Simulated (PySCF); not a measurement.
# CSe (SMILES [C][Se]): MP2/3-21G

What is the vertical singlet–triplet gap of CSe at MP2/3-21G? Input form: a Python script.

The calculation is run with PySCF 2.14.0.

## (1) The structure to begin with

CSe: 2 atoms, total charge 0, spin state singlet. As SMILES, `[C][Se]`. The shape comes from GFN2-xTB, which is rough for such elements, and wasn't checked as a minimum.

Bond lengths: C1–Se2 1.654 Å.

## (2) A single-point energy at MP2/3-21G

Contents of calc.py:

```python
from pyscf import gto, mp

system = gto.Mole()
system.atom = '''
C      0.000000     0.000000     0.000000
Se     0.000000     0.000000     1.654260
'''
system.spin = 0
system.verbose = 3
system.basis = '3-21g'
system.charge = 0
system.max_memory = 1860
system.build()

hf = system.RHF()
hf.conv_tol = 1e-10
hf.kernel()
if not hf.converged:
    hf = hf.newton().run(hf.mo_coeff, hf.mo_occ)

pt = mp.MP2(hf, frozen=10).run()
e_tot = pt.e_tot
print('Final energy', e_tot)
```

Started as:

```sh
OMP_NUM_THREADS=1 python calc.py
```

Standard output:

```text
converged SCF energy = -2426.02215664725
E(RMP2) = -2426.16960270409  E_corr = -0.147446056848857
E(SCS-RMP2) = -2426.16523228884  E_corr = -0.143075641591898
Final energy -2426.169602704094
```

Wall time 0.83 s (1 thread of Arm Neoverse V1, shared host); peak memory 0.12 GiB.

## (3) The triplet at the same level

Contents of calc.py:

```python
from pyscf import gto, scf, mp

mol = gto.M(
    atom='''
C    0.000000   0.000000   0.000000
Se   0.000000   0.000000   1.654260
''',
    max_memory=1860,
    verbose=3,
    basis='3-21g',
    spin=2,
    charge=0,
)

myscf = scf.UHF(mol)
myscf.conv_tol = 1e-10
myscf.kernel()
if not myscf.converged:
    myscf = myscf.newton().run(myscf.mo_coeff, myscf.mo_occ)

pt = mp.MP2(myscf, frozen=10).run()
energy = pt.e_tot
print('Final energy', energy)
```

Started as:

```sh
OMP_NUM_THREADS=1 python calc.py
```

Standard output:

```text
WARN: HOMO -0.0315098619857036 >= LUMO -0.283657960448354

converged SCF energy = -2425.9730657343  <S^2> = 2.4814632  2S+1 = 3.3054278
E(UMP2) = -2426.05169988315  E_corr = -0.0786341488493488
E(SCS-UMP2) = -2426.04692345283  E_corr = -0.0738577185306733
Final energy -2426.0516998831476
```

It took 0.87 s on 1 thread of Arm Neoverse V1, shared host; peak memory 0.12 GiB.

## (4) What came out

At MP2/3-21G, 10 core orbitals frozen:

```
                                                           quantity           value
                                              singlet: total energy  -2426.16960 Eh
                      singlet: dipole moment (Hartree–Fock density)          1.58 D
                       singlet: HOMO energy (Hartree–Fock orbitals)       -11.58 eV
                       singlet: LUMO energy (Hartree–Fock orbitals)         1.72 eV
                     singlet: HOMO–LUMO gap (Hartree–Fock orbitals)        13.30 eV
              singlet: correlation energy (10 core orbitals frozen)      -147.4 mEh
                                              triplet: total energy  -2426.05170 Eh
                      triplet: dipole moment (Hartree–Fock density)          0.06 D
triplet: HOMO energy (Hartree–Fock orbitals) (highest over α and β)        -7.97 eV
 triplet: LUMO energy (Hartree–Fock orbitals) (lowest over α and β)         0.75 eV
              triplet: correlation energy (10 core orbitals frozen)       -78.6 mEh
                         triplet: ⟨S²⟩ of the reference determinant           2.481
                   vertical energy of the triplet above the singlet        3.208 eV
```

At this shape the triplet lies 3.21 eV (310 kJ/mol) above the singlet. ⟨S²⟩ (triplet) is 2.48 where a pure triplet has 2.00: the reference is spin-contaminated.
